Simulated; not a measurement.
# YSi2 (AlB2 type): from the first guess to the electronic structure

Task: find the zero-pressure cell of YSi2 (AlB2 type) and describe its electrons.

Method: DFT PBE, scalar-relativistic, plane waves, PAW.

2 further runs of the same task are left out: 2 that didn't finish.

## Step 1: The starting structure

Symmetry: P6/mmm, No. 191, hexagonal system. The conventional cell has a = 3.841 Å, b = 3.841 Å, c = 4.158 Å, α = 90.00°, β = 90.00°, γ = 120.00°. Around Y (site symmetry 6/mmm) lie 12 Si at 3.04 Å. Si (site symmetry -6m2) has 3 Si at 2.22 Å and 6 Y at 3.04 Å as nearest neighbours.

As a file:

```
CELL_PARAMETERS angstrom
3.84057 0.00000 0.00000
-1.92028 3.32603 0.00000
0.00000 0.00000 4.15842
ATOMIC_POSITIONS crystal
Y 0.00000 0.00000 0.00000
Si 0.33333 0.66667 0.50000
Si 0.66667 0.33333 0.50000
```

## Step 2: Full relaxation

Contents of input.yaml:

```yaml
crystal:
  lattice:
    - [3.8405658733, 0.0, 0.0]
    - [-1.9202829367, 3.3260276112, 0.0]
    - [0.0, 0.0, 4.158419029]
  atoms:
    - { symbol: "Y", position: [0.0, 0.0, 0.0] }
    - { symbol: Si, position: [0.3333333333, 0.6666666667, 0.5] }
    - { symbol: Si, position: [0.6666666667, 0.3333333333, 0.5] }
basis:
  ecutwfc: 420
  ecutrho_ratio: 4
kpoints:
  mp_grid: { grid: [10, 10, 8] }
hamiltonian:
  xc: pbe
scf:
  occupations: { method: gaussian, width: 0.05 }
output:
  forces: true
  stress: true
  eigenvalues: true
relax:
  f_tol: 0.01
  max_steps: 60
  cell: { stress_tol: 0.04 }
```

Run with:

```console
dft run input.yaml --threads 2 --pin off --max-ram 2662MiB --backend cpu --events-out ev --progress --plain --runs-dir out
```

Log:

```text
Warning: RAYON_NUM_THREADS=2 ignored (pool sized by the plan → 2); use --threads N
Engine: dft, aarch64-unknown-linux-gnu
Pseudopotentials: kind: paw
Pseudopotential: Y, paw, valence charge 11, recommended cutoff 420 eV (normal), Y.paw
Pseudopotential: Si, paw, valence charge 4, recommended cutoff 420 eV (normal), Si.paw
Functional definition: PBE
  parameter kappa = 0.804
  parameter beta = 0.06672455060314922
  exchange = pbe_x(kappa = kappa, mu = beta*pi^2/3)
  correlation = pbe_c(beta = beta)
Crystal: 3 atoms, lattice volume = 53.119 Å³
Basis set: ecut = 420 eV, 1045 PW (Γ), exchange–correlation on 54×54×60 points (8 copies of the dense FFT grid, shifted against one another)
Bands: 14, of which v1, the nominal top of the filled ones, is band 10 counted from 1 (9 counted from 0)
Symmetry: 24 space group operations
Space group: P6/mmm (ITA 191), of the structure as read, at distance tolerance 3.8e-5 Å
k-points: 70 of 800
Non-local potential: Y, projectors of the file, l = 0: 3, l = 1: 2, l = 2: 2, l = 3: 1
Non-local potential: Si, projectors of the file, l = 0: 2, l = 1: 2, l = 2: 2
PAW form: soft (Blöchl's): semilocal exchange-correlation on the pseudo side does not see the compensation charge
PAW one-centre angular grid: Y, 590 points (default); XC on 64 Gauss nodes
PAW one-centre angular grid: Si, 110 points (default); XC on 64 Gauss nodes
Initial density: superposition of atomic densities (neutral atoms: chi_scale 0, normalization atom), corrected by the library's trained network
Initial wavefunctions: pseudopotential atomic-orbital guess
Functional: x = pbe(κ = 0.804, μ = 0.2195149727645171), c = pbe(β = 0.06672455060314922)
SCF iter   1: F=—  HF=-5121.562577 eV  |F-HF|=—  |Δ(HF+E_count)|=         —  Δρ=1.47e-3  dr2=9.26e-4  ethr=1.77e-3  ⟨swp⟩=5.3  Hψ=5810  notcnv=0
preconditioner: auto → none  [metal: Δε(μ)=0.005 eV  Ē_g=7.743 eV  σ=0.050 eV  W_gap=0.06  n_scr=8 (ndim 8)  ℏωp=16.9 eV  f_vac=0.000  D(μ)=2.64/eV (n_scr^D=20)  sad-step TF]
SCF iter   2: F=—  HF=-5121.562221 eV  |F-HF|=—  |Δ(HF+E_count)|=   3.56e-4  Δρ=9.01e-4  dr2=2.96e-4  ethr=4.87e-6  ⟨swp⟩=2.0  Hψ=2010  notcnv=0
SCF iter   3: F=—  HF=-5121.562376 eV  |F-HF|=—  |Δ(HF+E_count)|=   1.56e-4  Δρ=4.38e-4  dr2=3.63e-4  ethr=1.56e-6  ⟨swp⟩=2.4  Hψ=1438  notcnv=0
SCF iter   4: F=—  HF=-5121.562281 eV  |F-HF|=—  |Δ(HF+E_count)|=   9.51e-5  Δρ=1.09e-4  dr2=1.63e-5  ethr=1.56e-6  ⟨swp⟩=2.1  Hψ=1195  notcnv=0
SCF iter   5: F=—  HF=-5121.562295 eV  |F-HF|=—  |Δ(HF+E_count)|=   1.41e-5  Δρ=3.23e-5  dr2=7.80e-7  ethr=8.58e-8  ⟨swp⟩=2.3  Hψ=1297  notcnv=0
SCF iter   6: F=—  HF=-5121.562295 eV  |F-HF|=—  |Δ(HF+E_count)|=   1.03e-7  Δρ=8.99e-6  dr2=1.23e-7  ethr=4.11e-9  ⟨swp⟩=2.1  Hψ=1350  notcnv=0
SCF iter   7: F=-5121.562295 eV  HF=-5121.562295 eV  |F-HF|=1.22e-8  |Δ(HF+E_count)|=   2.58e-8  Δρ=3.02e-6  dr2=1.55e-8  ethr=5.26e-10  ⟨swp⟩=5.1  Hψ=3363  notcnv=0
SCF 1 converged in 7 iterations: F = -5121.562295 eV  dr2 = 1.55e-8
relax step   1: F+E_penalty+E_count = -5121.56229531 eV  Δ(F+E_penalty+E_count) = +0.000e0 eV  max|allowed force component| = 1.357e-16 eV/Å  Δτ_max = 0.0000 Å  P = +11.056 GPa  Ω = 53.119 Å³  (7 SCF iters, dr2 threshold 1.00e-7 eV, accepted)
Crystal: 3 atoms, lattice volume = 56.191 Å³
Basis set: ecut = 420 eV, 1105 PW (Γ), exchange–correlation on 54×54×60 points (8 copies of the dense FFT grid, shifted against one another)
Initial density: handed on by an earlier stage of this run
Initial wavefunctions: those handed on with the density
iter 1 solved again at ethr=8.06e-5 eV; its pass at ethr=3.10e-3 eV (dr2=1.53e-2 eV) is discarded
SCF iter   1: F=—  HF=-5121.830605 eV  |F-HF|=—  |Δ(HF+E_count)|=         —  Δρ=5.31e-3  dr2=1.58e-2  ethr=8.06e-5  ⟨swp⟩=1.0  Hψ=7217  notcnv=0
preconditioner: auto → none  [metal: Δε(μ)=0.015 eV  Ē_g=7.441 eV  σ=0.050 eV  W_gap=0.17  n_scr=8 (ndim 8)  ℏωp=16.4 eV  f_vac=0.000  D(μ)=2.61/eV (n_scr^D=20)]
SCF iter   2: F=—  HF=-5121.825618 eV  |F-HF|=—  |Δ(HF+E_count)|=   4.99e-3  Δρ=2.22e-3  dr2=2.18e-3  ethr=8.06e-5  ⟨swp⟩=2.2  Hψ=1262  notcnv=0
SCF iter   3: F=—  HF=-5121.825115 eV  |F-HF|=—  |Δ(HF+E_count)|=   5.03e-4  Δρ=7.81e-4  dr2=6.49e-4  ethr=1.15e-5  ⟨swp⟩=2.9  Hψ=1573  notcnv=0
SCF iter   4: F=—  HF=-5121.824929 eV  |F-HF|=—  |Δ(HF+E_count)|=   1.86e-4  Δρ=2.05e-4  dr2=2.47e-5  ethr=3.41e-6  ⟨swp⟩=2.2  Hψ=1390  notcnv=0
SCF iter   5: F=—  HF=-5121.824959 eV  |F-HF|=—  |Δ(HF+E_count)|=   2.92e-5  Δρ=4.72e-5  dr2=6.66e-7  ethr=1.30e-7  ⟨swp⟩=2.3  Hψ=1276  notcnv=0
SCF iter   6: F=-5121.824959 eV  HF=-5121.824959 eV  |F-HF|=1.54e-8  |Δ(HF+E_count)|=   2.10e-7  Δρ=9.85e-6  dr2=2.41e-8  ethr=1.58e-9  ⟨swp⟩=5.0  Hψ=4417  notcnv=0
SCF 2 converged in 6 iterations: F = -5121.824959 eV  dr2 = 2.41e-8
relax step   2: F+E_penalty+E_count = -5121.82495889 eV  Δ(F+E_penalty+E_count) = -2.627e-1 eV  max|allowed force component| = 3.577e-16 eV/Å  Δτ_max = 0.0000 Å  P = +3.061 GPa  Ω = 56.191 Å³  energy of the carried Pulay correction = -4.616e-4 eV  (6 SCF iters, dr2 threshold 3.00e-7 eV, accepted)
Crystal: 3 atoms, lattice volume = 56.635 Å³
Basis set: ecut = 420 eV, 1117 PW (Γ), exchange–correlation on 54×54×60 points (8 copies of the dense FFT grid, shifted against one another)
iter 1 solved again at ethr=3.02e-5 eV; its pass at ethr=3.10e-3 eV (dr2=5.74e-3 eV) is discarded
SCF iter   1: F=—  HF=-5121.888195 eV  |F-HF|=—  |Δ(HF+E_count)|=         —  Δρ=3.15e-3  dr2=5.97e-3  ethr=3.02e-5  ⟨swp⟩=1.2  Hψ=7074  notcnv=0
preconditioner: auto → none  [insulator: Δε(μ)=0.083 eV  Ē_g=7.351 eV  σ=0.050 eV  W_gap=0.55  n_scr=8 (ndim 8)  ℏωp=16.4 eV  f_vac=0.000  D(μ)=2.41/eV (n_scr^D=20)  ε∞_Penn≈6.0]
SCF iter   2: F=—  HF=-5121.886623 eV  |F-HF|=—  |Δ(HF+E_count)|=   1.57e-3  Δρ=1.30e-3  dr2=7.06e-4  ethr=3.02e-5  ⟨swp⟩=2.4  Hψ=1257  notcnv=0
SCF iter   3: F=—  HF=-5121.886536 eV  |F-HF|=—  |Δ(HF+E_count)|=   8.68e-5  Δρ=4.32e-4  dr2=1.34e-4  ethr=3.72e-6  ⟨swp⟩=2.9  Hψ=1595  notcnv=0
SCF iter   4: F=—  HF=-5121.886545 eV  |F-HF|=—  |Δ(HF+E_count)|=   8.65e-6  Δρ=1.21e-4  dr2=8.27e-6  ethr=7.05e-7  ⟨swp⟩=2.1  Hψ=1381  notcnv=0
SCF iter   5: F=-5121.886545 eV  HF=-5121.886545 eV  |F-HF|=9.29e-8  |Δ(HF+E_count)|=   4.91e-7  Δρ=2.66e-5  dr2=2.35e-7  ethr=1.58e-9  ⟨swp⟩=3.8  Hψ=4081  notcnv=0
SCF 3 converged in 5 iterations: F = -5121.886545 eV  dr2 = 2.35e-7
relax step   3: F+E_penalty+E_count = -5121.88654467 eV  Δ(F+E_penalty+E_count) = -6.159e-2 eV  max|allowed force component| = 2.282e-16 eV/Å  Δτ_max = 0.0000 Å  P = +1.880 GPa  Ω = 56.635 Å³  energy of the carried Pulay correction = -5.575e-4 eV  (5 SCF iters, dr2 threshold 3.00e-7 eV, accepted)
Crystal: 3 atoms, lattice volume = 58.314 Å³
Basis set: ecut = 420 eV, 1141 PW (Γ), exchange–correlation on 54×54×60 points (8 copies of the dense FFT grid, shifted against one another)
iter 1 solved again at ethr=6.04e-6 eV; its pass at ethr=3.10e-3 eV (dr2=1.15e-3 eV) is discarded
SCF iter   1: F=—  HF=-5121.892343 eV  |F-HF|=—  |Δ(HF+E_count)|=         —  Δρ=1.58e-3  dr2=1.15e-3  ethr=6.04e-6  ⟨swp⟩=1.2  Hψ=6766  notcnv=0
preconditioner: auto → none  [metal: Δε(μ)=0.017 eV  Ē_g=7.217 eV  σ=0.050 eV  W_gap=0.19  n_scr=8 (ndim 8)  ℏωp=16.1 eV  f_vac=0.000  D(μ)=2.40/eV (n_scr^D=20)]
SCF iter   2: F=—  HF=-5121.892005 eV  |F-HF|=—  |Δ(HF+E_count)|=   3.37e-4  Δρ=7.16e-4  dr2=2.18e-4  ethr=6.04e-6  ⟨swp⟩=1.1  Hψ=1010  notcnv=0
SCF iter   3: F=—  HF=-5121.891986 eV  |F-HF|=—  |Δ(HF+E_count)|=   1.91e-5  Δρ=2.04e-4  dr2=6.03e-5  ethr=1.15e-6  ⟨swp⟩=2.5  Hψ=1476  notcnv=0
SCF iter   4: F=—  HF=-5121.891968 eV  |F-HF|=—  |Δ(HF+E_count)|=   1.85e-5  Δρ=3.91e-5  dr2=6.04e-7  ethr=3.17e-7  ⟨swp⟩=2.3  Hψ=1425  notcnv=0
SCF iter   5: F=-5121.891968 eV  HF=-5121.891968 eV  |F-HF|=6.49e-9  |Δ(HF+E_count)|=   5.16e-8  Δρ=8.57e-6  dr2=2.72e-8  ethr=1.58e-9  ⟨swp⟩=5.0  Hψ=4398  notcnv=0
SCF 4 converged in 5 iterations: F = -5121.891968 eV  dr2 = 2.72e-8
relax step   4: F+E_penalty+E_count = -5121.89196766 eV  Δ(F+E_penalty+E_count) = -5.423e-3 eV  max|allowed force component| = 2.961e-16 eV/Å  Δτ_max = 0.0000 Å  P = -0.927 GPa  Ω = 58.314 Å³  energy of the carried Pulay correction = -7.891e-4 eV  (5 SCF iters, dr2 threshold 3.00e-7 eV, accepted)
Crystal: 3 atoms, lattice volume = 57.750 Å³
iter 1 solved again at ethr=5.12e-7 eV; its pass at ethr=3.10e-3 eV (dr2=9.74e-5 eV) is discarded
SCF iter   1: F=—  HF=-5121.894263 eV  |F-HF|=—  |Δ(HF+E_count)|=         —  Δρ=5.11e-4  dr2=1.19e-4  ethr=5.12e-7  ⟨swp⟩=2.1  Hψ=6672  notcnv=0
preconditioner: auto → none  [metal: Δε(μ)=0.018 eV  Ē_g=7.269 eV  σ=0.050 eV  W_gap=0.20  n_scr=8 (ndim 8)  ℏωp=16.2 eV  f_vac=0.000  D(μ)=2.25/eV (n_scr^D=20)]
SCF iter   2: F=—  HF=-5121.894259 eV  |F-HF|=—  |Δ(HF+E_count)|=   3.71e-6  Δρ=2.27e-4  dr2=2.18e-5  ethr=5.12e-7  ⟨swp⟩=1.8  Hψ=1257  notcnv=0
SCF iter   3: F=—  HF=-5121.894253 eV  |F-HF|=—  |Δ(HF+E_count)|=   5.80e-6  Δρ=6.11e-5  dr2=5.27e-6  ethr=1.15e-7  ⟨swp⟩=2.6  Hψ=1500  notcnv=0
SCF iter   4: F=-5121.894251 eV  HF=-5121.894251 eV  |F-HF|=2.06e-9  |Δ(HF+E_count)|=   1.64e-6  Δρ=1.18e-5  dr2=5.21e-8  ethr=1.58e-9  ⟨swp⟩=3.2  Hψ=4070  notcnv=0
SCF 5 converged in 4 iterations: F = -5121.894251 eV  dr2 = 5.21e-8
relax step   5: F+E_penalty+E_count = -5121.89425145 eV  Δ(F+E_penalty+E_count) = -2.284e-3 eV  max|allowed force component| = 3.577e-16 eV/Å  Δτ_max = 0.0000 Å  P = -0.043 GPa  Ω = 57.750 Å³  energy of the carried Pulay correction = -7.121e-4 eV  (4 SCF iters, dr2 threshold 3.00e-7 eV, accepted)
Crystal: 3 atoms, lattice volume = 57.727 Å³
iter 1 solved again at ethr=5.43e-9 eV; its pass at ethr=3.10e-3 eV (dr2=1.03e-6 eV) is discarded
SCF iter   1: F=—  HF=-5121.894230 eV  |F-HF|=—  |Δ(HF+E_count)|=         —  Δρ=4.56e-5  dr2=1.13e-6  ethr=5.43e-9  ⟨swp⟩=2.2  Hψ=6500  notcnv=0
preconditioner: auto → none  [metal: Δε(μ)=0.020 eV  Ē_g=7.271 eV  σ=0.050 eV  W_gap=0.22  n_scr=8 (ndim 8)  ℏωp=16.2 eV  f_vac=0.000  D(μ)=2.25/eV (n_scr^D=20)]
SCF iter   2: F=—  HF=-5121.894262 eV  |F-HF|=—  |Δ(HF+E_count)|=   3.18e-5  Δρ=2.00e-5  dr2=1.84e-7  ethr=5.43e-9  ⟨swp⟩=2.0  Hψ=1368  notcnv=0
SCF iter   3: F=—  HF=-5121.894262 eV  |F-HF|=—  |Δ(HF+E_count)|=   1.80e-8  Δρ=8.60e-6  dr2=4.56e-8  ethr=9.66e-10  ⟨swp⟩=2.8  Hψ=1542  notcnv=0
SCF iter   4: F=-5121.894262 eV  HF=-5121.894262 eV  |F-HF|=1.45e-10  |Δ(HF+E_count)|=   7.80e-9  Δρ=1.56e-6  dr2=8.82e-10  ethr=5.10e-11  ⟨swp⟩=2.8  Hψ=3438  notcnv=0
SCF 6 converged in 4 iterations: F = -5121.894262 eV  dr2 = 8.82e-10
relax step   6: F+E_penalty+E_count = -5121.89426189 eV  Δ(F+E_penalty+E_count) = -1.044e-5 eV  max|allowed force component| = 8.635e-17 eV/Å  Δτ_max = 0.0000 Å  P = +0.000 GPa  Ω = 57.727 Å³  energy of the carried Pulay correction = -7.087e-4 eV  (4 SCF iters, dr2 threshold 9.69e-9 eV, accepted)
Basis set: ecut = 420 eV, 1141 PW (Γ), exchange–correlation on 60×60×54 points (8 copies of the dense FFT grid, shifted against one another)
Initial wavefunctions: pseudopotential atomic-orbital guess (no wavefunctions were taken with the density)
iter 1 solved again at ethr=6.64e-8 eV; its pass at ethr=3.10e-3 eV (dr2=1.26e-5 eV) is discarded
SCF iter   1: F=—  HF=-5121.896072 eV  |F-HF|=—  |Δ(HF+E_count)|=         —  Δρ=1.17e-4  dr2=6.80e-7  ethr=6.64e-8  ⟨swp⟩=3.0  Hψ=8694  notcnv=0
SCF iter   2: F=—  HF=-5121.896047 eV  |F-HF|=—  |Δ(HF+E_count)|=   2.46e-5  Δρ=5.94e-5  dr2=1.72e-7  ethr=3.58e-9  ⟨swp⟩=2.0  Hψ=1336  notcnv=0
SCF iter   3: F=—  HF=-5121.896049 eV  |F-HF|=—  |Δ(HF+E_count)|=   2.12e-6  Δρ=8.21e-6  dr2=7.31e-8  ethr=9.06e-10  ⟨swp⟩=2.0  Hψ=1372  notcnv=0
SCF iter   4: F=—  HF=-5121.896049 eV  |F-HF|=—  |Δ(HF+E_count)|=   7.85e-9  Δρ=7.06e-7  dr2=1.14e-10  ethr=3.85e-10  ⟨swp⟩=2.3  Hψ=1425  notcnv=0
SCF iter   5: F=-5121.896049 eV  HF=-5121.896049 eV  |F-HF|=1.82e-12  |Δ(HF+E_count)|=  9.00e-11  Δρ=1.49e-7  dr2=5.54e-12  ethr=1.00e-12  ⟨swp⟩=5.9  Hψ=4106  notcnv=0
SCF 7 converged in 5 iterations: F = -5121.896049 eV  dr2 = 5.54e-12
relax step   7: F+E_penalty+E_count = -5121.89604927 eV  Δ(F+E_penalty+E_count) = -1.787e-3 eV  max|allowed force component| = 1.480e-16 eV/Å  Δτ_max = 0.0000 Å  P = +0.037 GPa  Ω = 57.727 Å³  stress off target by 5.41e-2 GPa  SCF on the basis re-selected at this cell (its energy is not comparable with the rows above)  (5 SCF iters)
basis re-selected at this cell: Δ(F+E_penalty+E_count) = -1.787e-3 eV, ΔP = +0.037 GPa vs the last step (what re-selecting the basis moved, of the pressure what is left beyond the Pulay correction that the steps carried, after the strain that the cell walked since its last selection, with what the two solves' SCF thresholds leave and, on support functions, any second-order correction that the steps lacked; it is no measure of the basis error at this ecutwfc). The dense FFT grid was sized anew with the basis: this SCF ran on 30×30×27 points, the steps before it on 27×27×30, so part of this shift can come from that change (see relax.cell in the input reference). This SCF's stress stands 5.41e-2 GPa from its target on what of the cell is left free (relax.cell.stress_tol is 4.00e-2 GPa) and its largest allowed force component is 1.48e-16 eV/Å (relax.f_tol is 1.00e-2 eV/Å): not within both, so this SCF does not close the relaxation
Crystal: 3 atoms, lattice volume = 57.748 Å³
iter 1 solved again at ethr=3.42e-9 eV; its pass at ethr=3.10e-3 eV (dr2=6.49e-7 eV) is discarded
SCF iter   1: F=—  HF=-5121.896085 eV  |F-HF|=—  |Δ(HF+E_count)|=         —  Δρ=3.40e-5  dr2=7.63e-7  ethr=3.42e-9  ⟨swp⟩=2.1  Hψ=6522  notcnv=0
preconditioner: auto → none  [metal: Δε(μ)=0.018 eV  Ē_g=7.268 eV  σ=0.050 eV  W_gap=0.20  n_scr=8 (ndim 8)  ℏωp=16.2 eV  f_vac=0.000  D(μ)=2.26/eV (n_scr^D=20)]
SCF iter   2: F=—  HF=-5121.896052 eV  |F-HF|=—  |Δ(HF+E_count)|=   3.24e-5  Δρ=1.37e-5  dr2=9.90e-8  ethr=3.42e-9  ⟨swp⟩=2.0  Hψ=1368  notcnv=0
SCF iter   3: F=—  HF=-5121.896052 eV  |F-HF|=—  |Δ(HF+E_count)|=   2.08e-8  Δρ=5.89e-6  dr2=2.11e-8  ethr=5.21e-10  ⟨swp⟩=2.9  Hψ=1583  notcnv=0
SCF iter   4: F=-5121.896052 eV  HF=-5121.896052 eV  |F-HF|=1.00e-10  |Δ(HF+E_count)|=   4.94e-9  Δρ=1.18e-6  dr2=5.98e-10  ethr=3.86e-11  ⟨swp⟩=4.0  Hψ=2999  notcnv=0
SCF 8 converged in 4 iterations: F = -5121.896052 eV  dr2 = 5.98e-10
relax step   8: F+E_penalty+E_count = -5121.89605247 eV  Δ(F+E_penalty+E_count) = -3.205e-6 eV  max|allowed force component| = 2.529e-16 eV/Å  Δτ_max = 0.0000 Å  P = +0.000 GPa  Ω = 57.748 Å³  energy of the carried Pulay correction = -2.003e-6 eV  (4 SCF iters, dr2 threshold 7.33e-9 eV, accepted)
iter 1 solved again at ethr=6.66e-8 eV; its pass at ethr=3.10e-3 eV (dr2=1.26e-5 eV) is discarded
SCF iter   1: F=—  HF=-5121.896089 eV  |F-HF|=—  |Δ(HF+E_count)|=         —  Δρ=2.86e-6  dr2=1.12e-9  ethr=6.66e-8  ⟨swp⟩=3.0  Hψ=8703  notcnv=0
eigensolver tolerance schedule: the retry pair's looser diagonalisation over-reported the residual by 11253.09 of it (diagonalisation noise at 0.32 of the residual, at the tolerance the schedule requests for it); recorded, not acted on — ethr = c·dr2/N_el stays at c = 1.0e-1
preconditioner: auto → none  [metal: Δε(μ)=0.018 eV  Ē_g=7.269 eV  σ=0.050 eV  W_gap=0.20  n_scr=8 (ndim 8)  ℏωp=16.2 eV  f_vac=0.000  D(μ)=2.26/eV (n_scr^D=20)]
SCF iter   2: F=—  HF=-5121.896055 eV  |F-HF|=—  |Δ(HF+E_count)|=   3.36e-5  Δρ=1.51e-6  dr2=4.75e-10  ethr=5.91e-12  ⟨swp⟩=3.1  Hψ=1906  notcnv=0
SCF iter   3: F=—  HF=-5121.896055 eV  |F-HF|=—  |Δ(HF+E_count)|=   1.90e-9  Δρ=9.41e-7  dr2=7.39e-11  ethr=2.50e-12  ⟨swp⟩=2.8  Hψ=1508  notcnv=0
SCF iter   4: F=-5121.896055 eV  HF=-5121.896055 eV  |F-HF|=1.27e-11  |Δ(HF+E_count)|=   1.55e-9  Δρ=1.01e-7  dr2=1.65e-12  ethr=1.00e-12  ⟨swp⟩=5.3  Hψ=4026  notcnv=0
SCF 9 converged in 4 iterations: F = -5121.896055 eV  dr2 = 1.65e-12
relax step   9: F+E_penalty+E_count = -5121.89605494 eV  Δ(F+E_penalty+E_count) = -2.466e-6 eV  max|allowed force component| = 2.282e-16 eV/Å  Δτ_max = 0.0000 Å  P = +0.000 GPa  Ω = 57.748 Å³  stress off target by 4.39e-4 GPa  SCF on the basis re-selected at this cell (its energy is not comparable with the rows above)  (4 SCF iters)
basis re-selected at this cell: Δ(F+E_penalty+E_count) = -2.466e-6 eV, ΔP = -0.000 GPa vs the last step (what re-selecting the basis moved, of the pressure what is left beyond the Pulay correction that the steps carried, after the strain that the cell walked since its last selection, with what the two solves' SCF thresholds leave and, on support functions, any second-order correction that the steps lacked; it is no measure of the basis error at this ecutwfc). This SCF's stress stands 4.39e-4 GPa from its target on what of the cell is left free (relax.cell.stress_tol is 4.00e-2 GPa) and its largest allowed force component is 2.28e-16 eV/Å (relax.f_tol is 1.00e-2 eV/Å): within both
SCF converged after 4 iterations
Free energy (F): -5121.896055 eV
Harris-Foulkes:  -5121.896055 eV  (|F-HF|=1.27e-11)
Internal energy: -5121.893236 eV  (E = F + TS)
E sigma→0 (E₀):  -5121.894645 eV
Entropy (-TS):   -0.002819 eV (-0.940 meV/atom)
Fermi energy:    10.808682 eV
--- Per-component energies (eV) ---
  E_band       = -69.383881
  E_kinetic    = 389.085965
  E_local      = -608.108293  (includes V_loc(G=0)·N_el)
  E_nonlocal   = 101.080901
  E_hartree    = 201.129997
  E_xc         = -286.143286
  E_vxc        = -295.900239  (∫ρ·V_xc dr)
  E_paw        = -3850.591210  (= ΣΔE_a)
  E_vpaw       = -57.802232  (= ΣTr[D̂ρ^β])
  E_aug_tail   = 0.000016  (compensation charges beyond the density's cutoff)
  E_ewald      = -1068.347326
  E_smearing   = -0.002819  (= −TS)
  E_closure    = 0.000000  (closes the sum)
  Σ components = -5121.896055   (vs F -5121.896055, Δ=0.00e0)
--- Forces (eV/Å), atoms counted from 1 ---
  atom   1  Y      0.00000000     0.00000000     0.00000000
  atom   2  Si    -0.00000000     0.00000000     0.00000000
  atom   3  Si     0.00000000    -0.00000000     0.00000000
  max |Σ_I F_I| component: 1.48e-16 eV/Å
--- Stress (GPa, compression-positive) ---
        0.000271      -0.000000       0.000000
       -0.000000       0.000271       0.000000
        0.000000       0.000000       0.000439
  P = ⅓ Tr σ = 0.0003 GPa (0.003 kbar)
--- Band table (eV; the first three rows and the last of 70) ---
  k-point 0: bands = ["-31.8496", "-11.8465", "-11.8465", "-11.8391", "-1.1642", "7.4353", "7.4353", "8.7642", "9.4680", "9.5146", "11.8757", "11.8757", "13.3843", "13.3843"]
  k-point 1: bands = ["-31.8485", "-11.8663", "-11.8440", "-11.8440", "-1.0386", "7.5342", "7.5342", "7.6364", "9.5769", "10.5535", "11.2195", "11.2195", "13.9554", "13.9554"]
  k-point 2: bands = ["-31.8459", "-11.9312", "-11.8382", "-11.8382", "-0.7074", "6.2935", "7.8093", "7.8093", "9.8833", "10.4084", "10.4084", "11.8623", "12.8098", "12.8098"]
  k-point 69: bands = ["-31.8333", "-11.9632", "-11.9376", "-11.9112", "1.6316", "2.4070", "6.0000", "7.6323", "7.9844", "12.3398", "12.6863", "13.7177", "14.7287", "14.9819"]
--- Relaxed structure (7 steps of the walk, 7 accepted, 2 SCFs on fresh bases) ---
  F+E_penalty+E_count = -5121.89605494 eV   max|allowed force component| = 2.282e-16 eV/Å   (the final SCF, on the basis selected at the relaxed cell)
  cell:  # Å, volume = 57.7475 Å³
    - [4.105891888510746, 3.0861861180407955e-11, 1.934876987407977e-33]
    - [-2.0529459442821003, 3.555806680627339, -3.710197630375445e-34]
    - [2.095011398999586e-33, 7.456820233727341e-34, 3.955375156077695]
  atoms:
    - { symbol: Y, position: [-7.103030797813726e-35, -1.1420115160732643e-34, 4.118046071574423e-84] }
    - { symbol: Si, position: [0.3333333333333334, 0.6666666666666666, 0.5] }
    - { symbol: Si, position: [0.6666666666666669, 0.3333333333333333, 0.5] }
```

Wall time 17 s (2 threads of Arm Neoverse V1, shared host); peak memory 0.36 GiB.

Relaxation path:

| step | energy from step 1 (meV/atom) | largest force component (eV/Å) | pressure (GPa) | volume (Å³/atom) |
| --- | --- | --- | --- | --- |
| 1 | 0.0 | 0.000 | 11.06 | 17.706 |
| 2 | -87.6 | 0.000 | 3.06 | 18.730 |
| 3 | -108.1 | 0.000 | 1.88 | 18.878 |
| 4 | -109.9 | 0.000 | -0.93 | 19.438 |
| 5 | -110.7 | 0.000 | -0.04 | 19.250 |
| 6 | -110.7 | 0.000 | 0.00 | 19.242 |
| 7 | -111.3 | 0.000 | 0.04 | 19.242 |
| 8 | -111.3 | 0.000 | 0.00 | 19.249 |
| 9 | -111.3 | 0.000 | 0.00 | 19.249 |

Step 1 is the start. Step 7 repeats a cell on a basis chosen anew, so the energy can jump there without a move. Step 9 repeats the geometry before it on a plane-wave basis chosen anew for the final cell, which leaves the energy as it was. The run keeps the 24 symmetry operations that it found, so it can't reach a distortion that breaks them.

Result: volume 19.249 Å³/atom, pressure 0.00 GPa, metallic.

(Continued in part 2 of 2.)
